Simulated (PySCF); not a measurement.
# C₂₇H₂₃BO: NMR shifts, electronic excitations, part 2 of 2

PySCF 2.14.0. Atoms count from 0.

## 4. NMR shifts: GIAO KT2/3-21G

Job settings and geometry (Å):

```
{"job": {"kind": "nmr", "basis": "3-21G", "pop": false, "xc": "KT2", "grid": 3}, "charge": 0, "multiplicity": 1}
C     -4.286083    -3.480936    -1.440799
B     -4.223642    -2.431315    -0.263341
C     -5.259047    -2.500290     0.926374
C     -3.131640    -1.311411    -0.283953
C     -3.179519    -0.215959     0.587688
C     -2.229342     0.783646     0.559551
C     -1.163478     0.723184    -0.335893
C     -0.158385     1.800993    -0.346051
C      1.157470     1.574210    -0.084440
C      1.700088     0.300631     0.216348
C      2.972383     0.029329     0.651723
C      3.921861     1.129461     0.928270
O      3.577190     2.301584     1.048184
C      5.324274     0.760971     1.069523
C      5.732263    -0.516228     1.090614
C      4.807293    -1.607888     0.980472
C      5.272016    -2.922931     1.066886
C      4.402935    -3.987532     0.985459
C      3.045184    -3.741734     0.824254
C      2.571324    -2.449682     0.733797
C      3.432112    -1.346868     0.793346
C     -0.665761     3.143948    -0.620080
C     -1.821532     3.303164    -1.391945
C     -2.308061     4.561812    -1.684898
C     -1.659309     5.688859    -1.206442
C     -0.523376     5.545007    -0.425720
C     -0.028442     4.288839    -0.133888
C     -1.095069    -0.356436    -1.214352
C     -2.061950    -1.340971    -1.187625
H     -4.364360    -2.987170    -2.408656
H     -3.371338    -4.072187    -1.478538
H     -5.115146    -4.179211    -1.360073
H     -4.764214    -2.502094     1.896713
H     -5.909059    -3.371058     0.888333
H     -5.902858    -1.620325     0.919829
H     -3.990867    -0.139064     1.296061
H     -2.296031     1.620457     1.241034
H      1.839589     2.410422    -0.079695
H      1.033491    -0.533237     0.045476
H      6.015114     1.582106     1.193207
H      6.778860    -0.761697     1.215726
H      6.330548    -3.094613     1.205346
H      4.768690    -5.001235     1.055089
H      2.351635    -4.568276     0.769480
H      1.506720    -2.308177     0.630801
H     -2.329102     2.429788    -1.776557
H     -3.199041     4.665521    -2.287247
H     -2.039512     6.673397    -1.436035
H     -0.022345     6.419414    -0.037267
H      0.842608     4.191940     0.495820
H     -0.292428    -0.402545    -1.938030
H     -1.983796    -2.160135    -1.886933
```

With the program's defaults for keys left out, this is: GIAO KT2/3-21G NMR shielding, non-relativistic, gas phase.

Log:

```text
start: PBE on a coarse grid of 43042 points
cycle   1  E = -1134.6779456239  dE =  3.990e+00  |g| = 1.109e+00  |ddm| = 8.738e+00
cycle   2  E = -1131.8642479860  dE =  2.814e+00  |g| = 2.877e+00  |ddm| = 4.807e+00
cycle   3  E = -1134.4287151003  dE = -2.564e+00  |g| = 1.336e+00  |ddm| = 4.477e+00
cycle   4  E = -1134.9211576683  dE = -4.924e-01  |g| = 4.576e-01  |ddm| = 1.511e+00
cycle   5  E = -1134.8664983851  dE =  5.466e-02  |g| = 5.412e-01  |ddm| = 9.989e-01
cycle   6  E = -1134.9603074502  dE = -9.381e-02  |g| = 2.079e-01  |ddm| = 9.441e-01
cycle   7  E = -1134.9716847477  dE = -1.138e-02  |g| = 7.080e-02  |ddm| = 3.628e-01
cycle   8  E = -1134.9725585891  dE = -8.738e-04  |g| = 4.829e-02  |ddm| = 1.436e-01
cycle   9  E = -1134.9732182293  dE = -6.596e-04  |g| = 7.221e-03  |ddm| = 6.093e-02
final grid: 562933 points
cycle  10  E = -1156.8717083688  dE = -4.842e-02  |g| = 1.210e-01  |ddm| = 7.669e-01
cycle  11  E = -1156.8398059876  dE =  3.190e-02  |g| = 3.805e-01  |ddm| = 6.725e-01
cycle  12  E = -1156.8741485589  dE = -3.434e-02  |g| = 5.522e-02  |ddm| = 5.960e-01
cycle  13  E = -1156.8749143996  dE = -7.658e-04  |g| = 2.079e-02  |ddm| = 9.118e-02
cycle  14  E = -1156.8750176095  dE = -1.032e-04  |g| = 8.966e-03  |ddm| = 3.956e-02
cycle  15  E = -1156.8750399945  dE = -2.238e-05  |g| = 4.176e-03  |ddm| = 1.778e-02
cycle  16  E = -1156.8750462443  dE = -6.250e-06  |g| = 1.141e-03  |ddm| = 6.572e-03
cycle  17  E = -1156.8750449165  dE =  1.328e-06  |g| = 3.905e-04  |ddm| = 1.693e-03
cycle  18  E = -1156.8750427964  dE =  2.120e-06  |g| = 1.294e-04  |ddm| = 6.758e-04
cycle  19  E = -1156.8750462616  dE = -3.465e-06  |g| = 2.768e-05  |ddm| = 2.200e-04
converged SCF energy = -1156.8750462616

GIAO shielding tensors (ppm)
atom      isotropic    diamagn.    paramagn.     s11        s22        s33       span
  0 C      193.712     254.398     -60.686    181.601    196.635    202.901     21.301
  1 B       59.597     181.638    -122.041      5.278     40.166    133.346    128.068
  2 C      193.772     254.074     -60.302    181.659    196.449    203.209     21.550
  3 C       91.096     253.383    -162.288     30.210     35.337    207.740    177.530
  4 C       95.370     258.954    -163.585     14.027     80.978    191.104    177.077
  5 C       97.905     255.127    -157.222     16.114     89.747    187.853    171.738
  6 C       87.228     251.508    -164.279     17.831     61.361    182.493    164.662
  7 C       72.794     249.994    -177.199      5.757     60.659    151.967    146.210
  8 C       98.940     252.776    -153.836     37.730     74.588    184.503    146.772
  9 C       90.835     256.504    -165.669     23.219     71.508    177.777    154.558
 10 C       98.506     248.286    -149.781     35.065     84.689    175.763    140.699
 11 C       52.326     237.338    -185.012     -8.231     34.967    130.241    138.472
 12 O     -200.094     412.839    -612.933   -768.722   -200.810    369.249   1137.971
 13 C       99.361     258.393    -159.032     32.921    101.204    163.959    131.039
 14 C       90.927     258.663    -167.736      9.283     97.472    166.026    156.743
 15 C      100.734     251.154    -150.420     41.113     63.157    197.932    156.820
 16 C      100.253     260.766    -160.513     27.508     92.745    180.506    152.998
 17 C      103.076     261.646    -158.569     24.237     91.231    193.760    169.523
 18 C      101.877     251.809    -149.933     20.523     92.163    192.944    172.422
 19 C      105.853     247.759    -141.906     30.404     92.518    194.637    164.233
 20 C       95.355     241.183    -145.828     35.600     63.797    186.670    151.071
 21 C       89.376     244.078    -154.702     28.082     55.755    184.290    156.208
 22 C       98.271     250.635    -152.363     22.986     82.453    189.375    166.389
 23 C      101.886     256.535    -154.649     21.078     90.688    193.890    172.813
 24 C      100.358     261.704    -161.346     19.831     86.130    195.112    175.281
 25 C      101.548     257.745    -156.197     20.786     89.605    194.253    173.467
 26 C      102.395     251.748    -149.352     24.607     90.470    192.109    167.502
 27 C      100.582     253.659    -153.077     22.670     94.064    185.013    162.343
 28 C       96.502     256.780    -160.278     16.651     82.004    190.851    174.199
 29 H       31.618      31.032       0.585     27.192     31.513     36.148      8.956
 30 H       31.502      31.251       0.251     26.468     31.671     36.368      9.900
 31 H       31.709      32.199      -0.490     27.836     30.245     37.046      9.210
 32 H       31.599      31.055       0.544     27.207     31.577     36.013      8.806
 33 H       31.717      31.866      -0.149     27.804     30.320     37.027      9.223
 34 H       31.609      30.691       0.918     26.657     31.576     36.593      9.936
 35 H       25.437      35.773     -10.336     20.983     24.774     30.554      9.571
 36 H       26.024      34.494      -8.470     22.310     24.773     30.988      8.678
 37 H       24.189      36.483     -12.293     15.326     26.246     30.996     15.670
 38 H       25.543      34.164      -8.621     16.959     24.455     35.214     18.255
 39 H       27.120      30.988      -3.868     24.878     27.866     28.616      3.738
 40 H       26.219      32.450      -6.231     23.034     26.833     28.791      5.756
 41 H       26.405      33.506      -7.100     22.903     27.699     28.613      5.710
 42 H       26.386      30.802      -4.416     23.290     27.206     28.663      5.373
 43 H       26.382      31.810      -5.428     22.635     27.766     28.744      6.109
 44 H       26.075      32.430      -6.355     19.393     27.580     31.253     11.860
 45 H       26.512      32.785      -6.274     21.109     24.568     33.858     12.748
 46 H       26.283      31.117      -4.834     22.804     26.926     29.119      6.315
 47 H       26.171      30.662      -4.491     23.321     26.819     28.373      5.051
 48 H       25.989      30.836      -4.847     22.630     26.825     28.511      5.881
 49 H       25.259      32.957      -7.699     20.519     25.824     29.433      8.914
 50 H       25.789      34.202      -8.413     23.148     24.992     29.228      6.080
 51 H       25.358      35.660     -10.303     21.256     24.522     30.294      9.038
```

It took 41 s on 2 threads of Arm Neoverse N1, shared host; peak memory 0.9 GiB.

## 5. NMR shifts: GIAO PBE0/3-21G

The job, as its differences from that of step 4:

```diff
@@ -1,2 +1,2 @@
-{"job": {"kind": "nmr", "basis": "3-21G", "pop": false, "xc": "KT2", "grid": 3}, "charge": 0, "multiplicity": 1}
+{"job": {"kind": "nmr", "basis": "3-21G", "pop": false, "xc": "PBE0"}, "charge": 0, "multiplicity": 1}
 C     -4.286083    -3.480936    -1.440799
```

Method: GIAO PBE0/3-21G NMR shielding, non-relativistic, gas phase.

Log:

```text
start: PBE on a coarse grid of 43042 points
cycle   1  E = -1134.6779456239  dE =  3.990e+00  |g| = 1.109e+00  |ddm| = 8.738e+00
cycle   2  E = -1131.8642479860  dE =  2.814e+00  |g| = 2.877e+00  |ddm| = 4.807e+00
cycle   3  E = -1134.4287151003  dE = -2.564e+00  |g| = 1.336e+00  |ddm| = 4.477e+00
cycle   4  E = -1134.9211576683  dE = -4.924e-01  |g| = 4.576e-01  |ddm| = 1.511e+00
cycle   5  E = -1134.8664983851  dE =  5.466e-02  |g| = 5.412e-01  |ddm| = 9.989e-01
cycle   6  E = -1134.9603074502  dE = -9.381e-02  |g| = 2.079e-01  |ddm| = 9.441e-01
cycle   7  E = -1134.9716847477  dE = -1.138e-02  |g| = 7.080e-02  |ddm| = 3.628e-01
cycle   8  E = -1134.9725585891  dE = -8.738e-04  |g| = 4.829e-02  |ddm| = 1.436e-01
cycle   9  E = -1134.9732182293  dE = -6.596e-04  |g| = 7.221e-03  |ddm| = 6.093e-02
final grid: 397453 points
cycle  10  E = -1135.1773741886  dE = -1.151e-02  |g| = 7.378e-02  |ddm| = 7.821e-01
cycle  11  E = -1135.1757373189  dE =  1.637e-03  |g| = 1.183e-01  |ddm| = 2.451e-01
cycle  12  E = -1135.1786334966  dE = -2.896e-03  |g| = 3.053e-02  |ddm| = 1.899e-01
cycle  13  E = -1135.1788240649  dE = -1.906e-04  |g| = 3.421e-03  |ddm| = 4.290e-02
cycle  14  E = -1135.1788252246  dE = -1.160e-06  |g| = 2.315e-03  |ddm| = 7.376e-03
cycle  15  E = -1135.1788258795  dE = -6.550e-07  |g| = 6.116e-04  |ddm| = 4.066e-03
cycle  16  E = -1135.1788280539  dE = -2.174e-06  |g| = 2.437e-04  |ddm| = 1.070e-03
cycle  17  E = -1135.1788275949  dE =  4.590e-07  |g| = 1.317e-04  |ddm| = 4.839e-04
cycle  18  E = -1135.1788278262  dE = -2.313e-07  |g| = 2.262e-05  |ddm| = 2.061e-04
converged SCF energy = -1135.1788278262

GIAO shielding tensors (ppm)
atom      isotropic    diamagn.    paramagn.     s11        s22        s33       span
  0 C      194.424     253.667     -59.242    181.807    197.777    203.689     21.883
  1 B       54.825     180.194    -125.369     -2.865     32.673    134.665    137.530
  2 C      194.486     253.213     -58.727    181.850    197.612    203.996     22.146
  3 C       83.820     254.645    -170.825     14.963     24.134    212.363    197.400
  4 C       87.117     259.439    -172.322     -3.315     69.396    195.271    198.586
  5 C       90.893     255.617    -164.724      1.247     79.319    192.114    190.867
  6 C       79.285     252.127    -172.842      1.140     50.076    186.640    185.501
  7 C       64.848     249.819    -184.972    -14.515     54.008    155.051    169.566
  8 C       92.851     253.919    -161.067     22.616     68.460    187.479    164.863
  9 C       80.864     256.206    -175.343      2.771     59.698    180.122    177.351
 10 C       92.442     249.492    -157.051     17.849     81.562    177.914    160.066
 11 C       40.283     236.489    -196.206    -29.962     16.444    134.366    164.329
 12 O     -247.671     412.648    -660.319   -878.819   -251.816    387.622   1266.441
 13 C       92.382     258.275    -165.893     16.043     94.049    167.055    151.012
 14 C       82.986     259.319    -176.333    -10.746     89.503    170.201    180.947
 15 C       94.645     251.981    -157.337     26.564     54.887    202.483    175.919
 16 C       92.618     261.495    -168.876     11.311     82.248    184.296    172.985
 17 C       95.890     262.150    -166.259      8.228     81.246    198.196    189.968
 18 C       94.041     252.275    -158.234      3.549     81.453    197.120    193.571
 19 C       98.636     246.961    -148.325     15.358     82.934    197.615    182.257
 20 C       88.146     241.347    -153.201     19.101     53.901    191.437    172.337
 21 C       82.490     245.238    -162.748     12.600     46.743    188.128    175.528
 22 C       90.780     250.175    -159.395      7.104     71.960    193.275    186.171
 23 C       94.672     256.961    -162.289      5.076     80.663    198.276    193.200
 24 C       92.768     262.284    -169.516      3.487     75.603    199.216    195.729
 25 C       94.187     258.247    -164.061      4.765     79.228    198.567    193.802
 26 C       94.400     251.378    -156.978      8.246     79.618    195.335    187.090
 27 C       93.501     253.847    -160.346      7.464     84.197    188.843    181.379
 28 C       88.249     257.345    -169.096     -0.738     70.482    195.003    195.741
 29 H       31.635      30.853       0.782     27.138     31.542     36.224      9.086
 30 H       31.523      31.112       0.411     26.392     31.672     36.505     10.112
 31 H       31.622      31.863      -0.241     27.525     30.221     37.121      9.596
 32 H       31.622      30.866       0.757     27.164     31.616     36.086      8.922
 33 H       31.636      31.508       0.128     27.498     30.305     37.106      9.608
 34 H       31.640      30.542       1.098     26.592     31.600     36.729     10.137
 35 H       25.106      35.812     -10.706     20.714     24.095     30.509      9.795
 36 H       25.784      34.635      -8.851     21.984     24.193     31.175      9.191
 37 H       23.895      36.972     -13.077     15.078     25.639     30.967     15.889
 38 H       25.167      34.419      -9.252     16.625     23.464     35.412     18.787
 39 H       26.767      30.361      -3.594     24.401     27.312     28.588      4.187
 40 H       25.840      32.375      -6.534     22.709     26.061     28.751      6.042
 41 H       26.036      33.426      -7.390     22.421     27.217     28.471      6.050
 42 H       26.060      30.599      -4.539     22.936     27.256     27.989      5.053
 43 H       26.033      31.746      -5.714     22.270     27.034     28.795      6.525
 44 H       25.779      32.342      -6.563     19.059     27.219     31.058     11.999
 45 H       26.316      32.573      -6.257     20.798     24.038     34.112     13.314
 46 H       26.010      30.915      -4.904     22.543     26.498     28.990      6.447
 47 H       25.854      30.386      -4.532     22.998     26.858     27.705      4.707
 48 H       25.663      30.646      -4.983     22.338     26.594     28.057      5.719
 49 H       24.843      32.888      -8.044     20.081     25.030     29.419      9.338
 50 H       25.490      34.390      -8.900     22.696     24.476     29.297      6.601
 51 H       24.992      35.741     -10.749     20.988     23.778     30.210      9.222
```

Wall time 63 s (2 threads of Arm Neoverse N1, shared host); peak memory 1.6 GiB.

## 6. Electronic excitations (C27H23BO (quintet)): B97-2/6-311G*

The job, as its differences from that of step 5:

```diff
@@ -1,2 +1,2 @@
-{"job": {"kind": "nmr", "basis": "3-21G", "pop": false, "xc": "PBE0"}, "charge": 0, "multiplicity": 1}
+{"job": {"kind": "uv", "basis": "6-311G*", "grid": 1, "kgrid": 0, "vcut": 2.5, "nstates": 16, "ntriplets": 2, "tda": false, "delta": [], "pop": false, "xc": "B97-2", "scf": {"max_cycle": 51}}, "charge": 0, "multiplicity": 5}
 C     -4.286083    -3.480936    -1.440799
```

Level: B97-2/6-311G*.

Log:

```text
NotImplementedError: this response code serves closed shells only; the SCF ended at -1142.42577511 Eh with <S^2> = 6.0314
```

It took 5.2 min on 2 threads of Arm Neoverse N1, shared host; peak memory 1.2 GiB.

Diagnosis: The input makes an open shell, and this response code serves closed shells alone. The remedy is to restore the closed-shell charge and spin, or use an unrestricted response code.

## 7. Results

This closing draws on all 2 parts.

| quantity | value |
| --- | --- |
| ¹³C shifts against TMS (BP86/pcSseg-1, means over atoms taken as alike) | 189.1, 167.1, 151.2, 147.2, 145.6, 144.9, 144.6, 138.8, 138.7, 134.6, 134.6, 133.7, 133.6, 133.6 ppm and more |
| ¹H shifts against TMS (BP86/pcSseg-1, means over atoms taken as alike) | 9.84, 8.27, 8.25, 7.77, 7.61, 7.59, 7.55, 7.55, 7.45, 7.35, 7.33, 7.31, 6.48, 1.47 ppm |
| ¹¹B shifts against BF3·OEt2 (BP86/pcSseg-1) | 78.0 ppm |
| ¹⁷O shifts against H2O (BP86/pcSseg-1) | 650.5 ppm |
| runs | 1 failed, 0 ended on unsound input |

**Reading.** C11 (ketone carbonyl carbon) lies farthest downfield among carbon, at 189.1 ppm; the double bond to the heteroatom, with no lone-pair donor beside it, deshields it most. At BP86/pcSseg-1: The largest span, 1334 ppm, is at O12, where the paramagnetic term is -727 ppm. NICS(1)zz of -25 ppm above the planar ring from C3 marks a diatropic (aromatic) ring current. NICS(1)zz of -22 ppm above the planar ring from C15 marks a diatropic (aromatic) ring current.
